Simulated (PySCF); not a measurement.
# C2H8BNO: core binding energies at several levels of theory, part 3 of 3

PySCF 2.14.0. Atoms count from 0. The steps go on from the part before.

## Step 9: Core holes by ΔSCF: SCAN, X2C

The job: settings as JSON, then the geometry in Å.

```
{"job": {"kind": "xps", "basis": "def2-TZVP"}, "charge": 0, "multiplicity": 1}
C      2.393743     0.086547     0.551313
C      1.297098    -0.430886    -0.015909
O      0.445891     0.262227    -0.775934
B     -0.911466    -0.196471    -0.940351
N     -1.724980     0.458016     0.350941
H      3.063890    -0.553174     1.126598
H      2.653006     1.139414     0.416599
H      1.044747    -1.496374     0.113050
H     -1.454708     0.296920    -1.917478
H     -1.068934    -1.409517    -0.816582
H     -2.719361     0.229395     0.329696
H     -1.623590     1.474305     0.335208
H     -1.333822     0.122371     1.233441
```

Level: delta-SCF UKS SCAN, def2-TZVP on the ionised atom, pcseg-1 elsewhere, spin-free X2C.

Standard output:

```text
ground state, core basis on atom 0 (C), 127 functions
  cycle   1  E = -235.73896569  |g| = 6.63e-01
  cycle   2  E = -235.55085909  |g| = 1.17e+00
  cycle   3  E = -235.83094058  |g| = 2.45e-01
  cycle   4  E = -235.84321148  |g| = 7.98e-02
  cycle   5  E = -235.84446790  |g| = 3.89e-02
  cycle   6  E = -235.84490177  |g| = 7.93e-03
  cycle   7  E = -235.84491781  |g| = 2.25e-03
  cycle   8  E = -235.84491887  |g| = 5.68e-04
  cycle   9  E = -235.84491848  |g| = 2.05e-04
  E(ground) = -235.85644651 Eh
hole in C 1s of atom 0
  cycle   1  E = -224.64102962  |g| = 1.47e+00
  cycle   2  E = -223.89130703  |g| = 1.72e+00
  cycle   3  E = -225.00535984  |g| = 6.67e-01
  cycle   4  E = -225.14146828  |g| = 3.83e-01
  cycle   5  E = -225.19702438  |g| = 7.36e-02
  cycle   6  E = -225.19890311  |g| = 2.73e-02
  cycle   7  E = -225.19928957  |g| = 5.93e-03
  cycle   8  E = -225.19931583  |g| = 2.93e-03
  cycle   9  E = -225.19932518  |g| = 1.25e-03
  cycle  10  E = -225.19932802  |g| = 6.29e-04
  cycle  11  E = -225.19932759  |g| = 2.89e-04
  E(ion) = -225.21090432 Eh   <S^2> = 0.7757   hole on atom = 1.000   binding energy = 289.680 eV
ground state, core basis on atom 1 (C), 127 functions
  cycle   1  E = -235.84685218  |g| = 3.09e-02
  cycle   2  E = -235.84592678  |g| = 6.54e-02
  cycle   3  E = -235.84709186  |g| = 7.66e-03
  cycle   4  E = -235.84710460  |g| = 2.90e-03
  cycle   5  E = -235.84710637  |g| = 9.67e-04
  cycle   6  E = -235.84710610  |g| = 2.86e-04
  E(ground) = -235.85855698 Eh
hole in C 1s of atom 1
  cycle   1  E = -224.57137853  |g| = 1.47e+00
  cycle   2  E = -223.50584507  |g| = 1.94e+00
  cycle   3  E = -224.93978977  |g| = 6.02e-01
  cycle   4  E = -225.00850596  |g| = 4.56e-01
  cycle   5  E = -225.11427840  |g| = 1.29e-01
  cycle   6  E = -225.12091805  |g| = 3.81e-02
  cycle   7  E = -225.12186101  |g| = 1.31e-02
  cycle   8  E = -225.12219629  |g| = 9.19e-03
  cycle   9  E = -225.12245058  |g| = 6.55e-03
  cycle  10  E = -225.12258302  |g| = 4.24e-03
  cycle  11  E = -225.12260786  |g| = 2.04e-03
  cycle  12  E = -225.12261252  |g| = 9.03e-04
  cycle  13  E = -225.12261318  |g| = 2.08e-04
  E(ion) = -225.13358235 Eh   <S^2> = 0.8603   hole on atom = 1.000   binding energy = 291.841 eV
ground state, core basis on atom 2 (O), 127 functions
  cycle   1  E = -235.86982262  |g| = 5.33e-02
  cycle   2  E = -235.86724644  |g| = 1.19e-01
  cycle   3  E = -235.87035452  |g| = 9.05e-03
  cycle   4  E = -235.87037513  |g| = 3.51e-03
  cycle   5  E = -235.87037760  |g| = 8.57e-04
  cycle   6  E = -235.87037786  |g| = 3.42e-04
  E(ground) = -235.87874681 Eh
hole in O 1s of atom 2
  cycle   1  E = -215.28561340  |g| = 2.14e+00
  cycle   2  E = -214.65214458  |g| = 2.08e+00
  cycle   3  E = -215.86153529  |g| = 6.84e-01
  cycle   4  E = -215.95686970  |g| = 4.81e-01
  cycle   5  E = -216.08772307  |g| = 7.55e-02
  cycle   6  E = -216.08986349  |g| = 2.34e-02
  cycle   7  E = -216.09013246  |g| = 6.34e-03
  cycle   8  E = -216.09015082  |g| = 2.96e-03
  cycle   9  E = -216.09015642  |g| = 1.13e-03
  cycle  10  E = -216.09015957  |g| = 7.96e-04
  cycle  11  E = -216.09016346  |g| = 6.26e-04
  cycle  12  E = -216.09016788  |g| = 3.21e-04
  E(ion) = -216.10094877 Eh   <S^2> = 0.7623   hole on atom = 1.000   binding energy = 538.181 eV
ground state, core basis on atom 3 (B), 127 functions
  cycle   1  E = -235.83923165  |g| = 7.76e-02
  cycle   2  E = -235.83656387  |g| = 1.40e-01
  cycle   3  E = -235.84018980  |g| = 2.00e-02
  cycle   4  E = -235.84029036  |g| = 6.05e-03
  cycle   5  E = -235.84029949  |g| = 2.00e-03
  cycle   6  E = -235.84030041  |g| = 2.81e-04
  E(ground) = -235.85283255 Eh
hole in B 1s of atom 3
  cycle   1  E = -228.25261579  |g| = 1.15e+00
  cycle   2  E = -226.46202499  |g| = 1.92e+00
  cycle   3  E = -228.47232001  |g| = 5.60e-01
  cycle   4  E = -228.61898988  |g| = 2.31e-01
  cycle   5  E = -228.64263710  |g| = 8.15e-02
  cycle   6  E = -228.64525032  |g| = 3.06e-02
  cycle   7  E = -228.64568261  |g| = 1.11e-02
  cycle   8  E = -228.64573766  |g| = 6.44e-03
  cycle   9  E = -228.64576174  |g| = 2.40e-03
  cycle  10  E = -228.64576543  |g| = 1.53e-03
  cycle  11  E = -228.64576742  |g| = 4.52e-04
  E(ion) = -228.65990959 Eh   <S^2> = 0.7662   hole on atom = 1.000   binding energy = 195.729 eV
ground state, core basis on atom 4 (N), 127 functions
  cycle   1  E = -235.85443704  |g| = 1.35e-02
  cycle   2  E = -235.85443256  |g| = 1.22e-02
  cycle   3  E = -235.85445660  |g| = 5.87e-03
  cycle   4  E = -235.85446137  |g| = 2.31e-03
  cycle   5  E = -235.85446263  |g| = 5.92e-04
  cycle   6  E = -235.85446356  |g| = 1.67e-04
  E(ground) = -235.86390239 Eh
hole in N 1s of atom 4
  cycle   1  E = -220.18491745  |g| = 1.79e+00
  cycle   2  E = -216.56872996  |g| = 2.64e+00
  cycle   3  E = -220.48506474  |g| = 7.89e-01
  cycle   4  E = -220.78677304  |g| = 3.45e-01
  cycle   5  E = -220.82320747  |g| = 2.01e-01
  cycle   6  E = -220.83600839  |g| = 9.14e-02
  cycle   7  E = -220.83994381  |g| = 2.32e-02
  cycle   8  E = -220.84022569  |g| = 9.35e-03
  cycle   9  E = -220.84026907  |g| = 1.70e-03
  cycle  10  E = -220.84027177  |g| = 8.87e-04
  cycle  11  E = -220.84027215  |g| = 2.54e-04
  E(ion) = -220.84894282 Eh   <S^2> = 0.7634   hole on atom = 1.000   binding energy = 408.578 eV
```

Run time: 37 s. Hardware: 1 thread of Intel Xeon Platinum 8259CL at 2.50GHz, shared host; peak memory 0.42 GiB.

Binding energies by hole, beside the orbital energy of the ground state; the difference holds orbital relaxation and, for a density functional, its self-interaction error:

```csv
hole,stands for,environment,ΔSCF (eV),−ε (eV),⟨S²⟩
C1s on C0,C0,β carbon of an enol-ether or enamine type C=C,289.68,272.5,0.776
C1s on C1,C1,alkene carbon bearing oxygen,291.84 (doubtful),274.4,0.860
O1s on O2,O2,"oxygen bonded to C, B",538.18,516.1,0.762
B1s on B3,B3,"boron bonded to N, O, 2 H",195.73,179.5,0.766
N1s on N4,N4,donor nitrogen of a Lewis adduct,408.58,388.2,0.763
```

Doubtful: the ion did not converge, its hole moved, or its ⟨S²⟩ is well above 0.75.

## Step 10: Core holes by ΔSCF: SCAN, non-relativistic

Settings changed since step 9:

```diff
@@ -1,2 +1,2 @@
-{"job": {"kind": "xps", "basis": "def2-TZVP"}, "charge": 0, "multiplicity": 1}
+{"job": {"kind": "xps", "x2c": false}, "charge": 0, "multiplicity": 1}
 C      2.393743     0.086547     0.551313
```

Level: delta-SCF UKS SCAN, pcX-2 on the ionised atom, pcseg-1 elsewhere, non-relativistic.

Standard output:

```text
ground state, core basis on atom 0 (C), 141 functions
  cycle   1  E = -235.62727136  |g| = 6.60e-01
  cycle   2  E = -235.44576610  |g| = 1.16e+00
  cycle   3  E = -235.71810901  |g| = 2.43e-01
  cycle   4  E = -235.72994559  |g| = 8.27e-02
  cycle   5  E = -235.73128530  |g| = 3.90e-02
  cycle   6  E = -235.73171981  |g| = 8.07e-03
  cycle   7  E = -235.73173604  |g| = 2.32e-03
  cycle   8  E = -235.73173890  |g| = 6.01e-04
  cycle   9  E = -235.73173734  |g| = 2.04e-04
  E(ground) = -235.74283372 Eh
hole in C 1s of atom 0
  cycle   1  E = -224.53004940  |g| = 1.50e+00
  cycle   2  E = -223.72806952  |g| = 1.89e+00
  cycle   3  E = -224.95045496  |g| = 6.09e-01
  cycle   4  E = -225.02526629  |g| = 4.51e-01
  cycle   5  E = -225.10384895  |g| = 6.93e-02
  cycle   6  E = -225.10530884  |g| = 2.70e-02
  cycle   7  E = -225.10566927  |g| = 7.70e-03
  cycle   8  E = -225.10570337  |g| = 2.66e-03
  cycle   9  E = -225.10570809  |g| = 1.18e-03
  cycle  10  E = -225.10571047  |g| = 4.49e-04
  E(ion) = -225.11719186 Eh   <S^2> = 0.7764   hole on atom = 1.000   binding energy = 289.138 eV
ground state, core basis on atom 1 (C), 141 functions
  cycle   1  E = -235.73354416  |g| = 4.55e-02
  cycle   2  E = -235.73287470  |g| = 5.59e-02
  cycle   3  E = -235.73354783  |g| = 2.67e-02
  cycle   4  E = -235.73372504  |g| = 7.37e-03
  cycle   5  E = -235.73373782  |g| = 1.33e-03
  cycle   6  E = -235.73373509  |g| = 3.28e-04
  E(ground) = -235.74484085 Eh
hole in C 1s of atom 1
  cycle   1  E = -224.45911363  |g| = 1.51e+00
  cycle   2  E = -223.30881223  |g| = 2.13e+00
  cycle   3  E = -224.88588333  |g| = 5.38e-01
  cycle   4  E = -224.89999049  |g| = 4.87e-01
  cycle   5  E = -225.02024554  |g| = 1.19e-01
  cycle   6  E = -225.02566604  |g| = 3.69e-02
  cycle   7  E = -225.02652698  |g| = 1.37e-02
  cycle   8  E = -225.02683732  |g| = 9.51e-03
  cycle   9  E = -225.02705848  |g| = 6.50e-03
  cycle  10  E = -225.02720399  |g| = 3.95e-03
  cycle  11  E = -225.02722964  |g| = 2.05e-03
  cycle  12  E = -225.02723604  |g| = 1.05e-03
  cycle  13  E = -225.02723807  |g| = 2.45e-04
  E(ion) = -225.03814965 Eh   <S^2> = 0.8679   hole on atom = 1.000   binding energy = 291.344 eV
ground state, core basis on atom 2 (O), 141 functions
  cycle   1  E = -235.75830574  |g| = 6.63e-02
  cycle   2  E = -235.75630496  |g| = 1.05e-01
  cycle   3  E = -235.75856444  |g| = 2.70e-02
  cycle   4  E = -235.75872561  |g| = 6.61e-03
  cycle   5  E = -235.75873808  |g| = 1.17e-03
  cycle   6  E = -235.75873807  |g| = 4.10e-04
  E(ground) = -235.76683283 Eh
hole in O 1s of atom 2
  cycle   1  E = -215.18793785  |g| = 2.23e+00
  cycle   2  E = -214.51512630  |g| = 2.31e+00
  cycle   3  E = -215.83384189  |g| = 6.18e-01
  cycle   4  E = -215.86573158  |g| = 5.10e-01
  cycle   5  E = -216.01427041  |g| = 6.84e-02
  cycle   6  E = -216.01592037  |g| = 2.46e-02
  cycle   7  E = -216.01620905  |g| = 6.52e-03
  cycle   8  E = -216.01622849  |g| = 2.87e-03
  cycle   9  E = -216.01623370  |g| = 1.15e-03
  cycle  10  E = -216.01623609  |g| = 7.67e-04
  cycle  11  E = -216.01623973  |g| = 5.97e-04
  cycle  12  E = -216.01624406  |g| = 3.18e-04
  E(ion) = -216.02649826 Eh   <S^2> = 0.7629   hole on atom = 1.000   binding energy = 537.162 eV
ground state, core basis on atom 3 (B), 141 functions
  cycle   1  E = -235.72399169  |g| = 8.53e-02
  cycle   2  E = -235.72111465  |g| = 1.46e-01
  cycle   3  E = -235.72498416  |g| = 2.36e-02
  cycle   4  E = -235.72508715  |g| = 1.28e-02
  cycle   5  E = -235.72513086  |g| = 3.50e-03
  cycle   6  E = -235.72513351  |g| = 3.88e-04
  E(ground) = -235.73803490 Eh
hole in B 1s of atom 3
  cycle   1  E = -228.13921162  |g| = 1.17e+00
  cycle   2  E = -226.21215816  |g| = 2.08e+00
  cycle   3  E = -228.39109711  |g| = 5.31e-01
  cycle   4  E = -228.51542185  |g| = 2.50e-01
  cycle   5  E = -228.54243477  |g| = 8.09e-02
  cycle   6  E = -228.54496855  |g| = 2.84e-02
  cycle   7  E = -228.54532266  |g| = 9.10e-03
  cycle   8  E = -228.54534665  |g| = 6.32e-03
  cycle   9  E = -228.54536327  |g| = 2.39e-03
  cycle  10  E = -228.54536581  |g| = 1.82e-03
  cycle  11  E = -228.54536937  |g| = 5.11e-04
  cycle  12  E = -228.54536946  |g| = 2.60e-04
  E(ion) = -228.55893095 Eh   <S^2> = 0.7696   hole on atom = 1.000   binding energy = 195.353 eV
ground state, core basis on atom 4 (N), 141 functions
  cycle   1  E = -235.74200738  |g| = 4.45e-02
  cycle   2  E = -235.74200803  |g| = 9.43e-03
  cycle   3  E = -235.74199438  |g| = 1.22e-02
  cycle   4  E = -235.74202578  |g| = 1.68e-03
  cycle   5  E = -235.74202774  |g| = 4.24e-04
  E(ground) = -235.75098714 Eh
hole in N 1s of atom 4
  cycle   1  E = -220.07785143  |g| = 1.85e+00
  cycle   2  E = -216.45461589  |g| = 2.81e+00
  cycle   3  E = -220.42757728  |g| = 7.57e-01
  cycle   4  E = -220.69409608  |g| = 3.61e-01
  cycle   5  E = -220.73649598  |g| = 1.94e-01
  cycle   6  E = -220.74841172  |g| = 8.59e-02
  cycle   7  E = -220.75180683  |g| = 2.34e-02
  cycle   8  E = -220.75208931  |g| = 9.78e-03
  cycle   9  E = -220.75213736  |g| = 1.87e-03
  cycle  10  E = -220.75213981  |g| = 9.61e-04
  cycle  11  E = -220.75214055  |g| = 2.68e-04
  E(ion) = -220.76059660 Eh   <S^2> = 0.7647   hole on atom = 1.000   binding energy = 407.909 eV
```

Wall time 39 s (1 thread of Intel Xeon Platinum 8259CL at 2.50GHz, shared host); peak memory 0.48 GiB.

The holes in one table. −ε is the ground-state orbital energy:

```csv
hole,stands for,environment,ΔSCF (eV),−ε (eV),⟨S²⟩
C1s on C0,C0,β carbon of an enol-ether or enamine type C=C,289.14,272.5,0.776
C1s on C1,C1,alkene carbon bearing oxygen,291.34 (doubtful),274.5,0.868
O1s on O2,O2,"oxygen bonded to C, B",537.16,515.8,0.763
B1s on B3,B3,"boron bonded to N, O, 2 H",195.35,179.5,0.770
N1s on N4,N4,donor nitrogen of a Lewis adduct,407.91,388.1,0.765
```

Doubtful: the ion did not converge, its hole moved, or its ⟨S²⟩ is well above 0.75.

## Step 11: Summary of results

What follows sums up all 3 parts.

| quantity | value |
| --- | --- |
| point group | C1 |
| rotational constants (main isotopes) | 12.05, 2.69, 2.45 GHz |
| C1s binding energies, SCAN/pcX-2 (standing for 1 of 2 atoms) | C0 289.24 eV |
| O1s binding energies, SCAN/pcX-2 | O2 537.54 eV |
| B1s binding energies, SCAN/pcX-2 | B3 195.40 eV |
| N1s binding energies, SCAN/pcX-2 | N4 408.12 eV |
| C1s binding energies, B3LYP/pcX-2 | C1 291.57, C0 289.39 eV |
| O1s binding energies, B3LYP/pcX-2 | O2 537.30 eV |
| B1s binding energies, B3LYP/pcX-2 | B3 195.70 eV |
| N1s binding energies, B3LYP/pcX-2 | N4 408.06 eV |
| C1s binding energies, PBE0/pcX-2 | C1 291.00, C0 288.82 eV |
| O1s binding energies, PBE0/pcX-2 | O2 536.84 eV |
| B1s binding energies, PBE0/pcX-2 | B3 194.98 eV |
| N1s binding energies, PBE0/pcX-2 | N4 407.57 eV |
| C1s binding energies, PBE/pcX-2 | C1 290.53, C0 288.44 eV |
| O1s binding energies, PBE/pcX-2 | O2 536.62 eV |
| B1s binding energies, PBE/pcX-2 | B3 194.59 eV |
| N1s binding energies, PBE/pcX-2 | N4 407.19 eV |
| C1s binding energies, HF/pcX-2 (standing for 1 of 2 atoms) | C0 289.08 eV |
| O1s binding energies, HF/pcX-2 | O2 536.70 eV |
| B1s binding energies, HF/pcX-2 | B3 195.47 eV |
| N1s binding energies, HF/pcX-2 | N4 407.86 eV |
| C1s binding energies, SCAN/pcX-1 (standing for 1 of 2 atoms) | C0 289.26 eV |
| O1s binding energies, SCAN/pcX-1 | O2 537.63 eV |
| B1s binding energies, SCAN/pcX-1 | B3 195.41 eV |
| N1s binding energies, SCAN/pcX-1 | N4 408.17 eV |
| C1s binding energies, SCAN/def2-TZVP (standing for 1 of 2 atoms) | C0 289.68 eV |
| O1s binding energies, SCAN/def2-TZVP | O2 538.18 eV |
| B1s binding energies, SCAN/def2-TZVP | B3 195.73 eV |
| N1s binding energies, SCAN/def2-TZVP | N4 408.58 eV |
| C1s binding energies, SCAN/pcX-2, non-relativistic (standing for 1 of 2 atoms) | C0 289.14 eV |
| O1s binding energies, SCAN/pcX-2, non-relativistic | O2 537.16 eV |
| B1s binding energies, SCAN/pcX-2, non-relativistic | B3 195.35 eV |
| N1s binding energies, SCAN/pcX-2, non-relativistic | N4 407.91 eV |

Single values in the summary come from the first sound run of each kind (SCAN/pcX-2), which need not be the best level. The start of the PBE0/def2-SVP relaxation was shaken at random by about 0.01 Å, so part of the energy gained, and of the first lengths quoted, undoes that. The optimisation took 6 steps and gained 0.216 eV; among the close pairs (by a distance rule), B3–N4 changed most, from 1.739 to 1.661 Å. No frequency check was run at this level, so the end point may be a saddle. At B3LYP/pcX-2: The C1s levels kept as sound span 2.18 eV, from C0 (β carbon of an enol-ether or enamine type C=C) up to C1 (alkene carbon bearing oxygen). At PBE0/pcX-2: C1 (alkene carbon bearing oxygen) binds its C1s electron 2.19 eV more tightly than C0 (β carbon of an enol-ether or enamine type C=C). At PBE/pcX-2: The C1s levels kept as sound span 2.09 eV, from C0 (β carbon of an enol-ether or enamine type C=C) up to C1 (alkene carbon bearing oxygen).
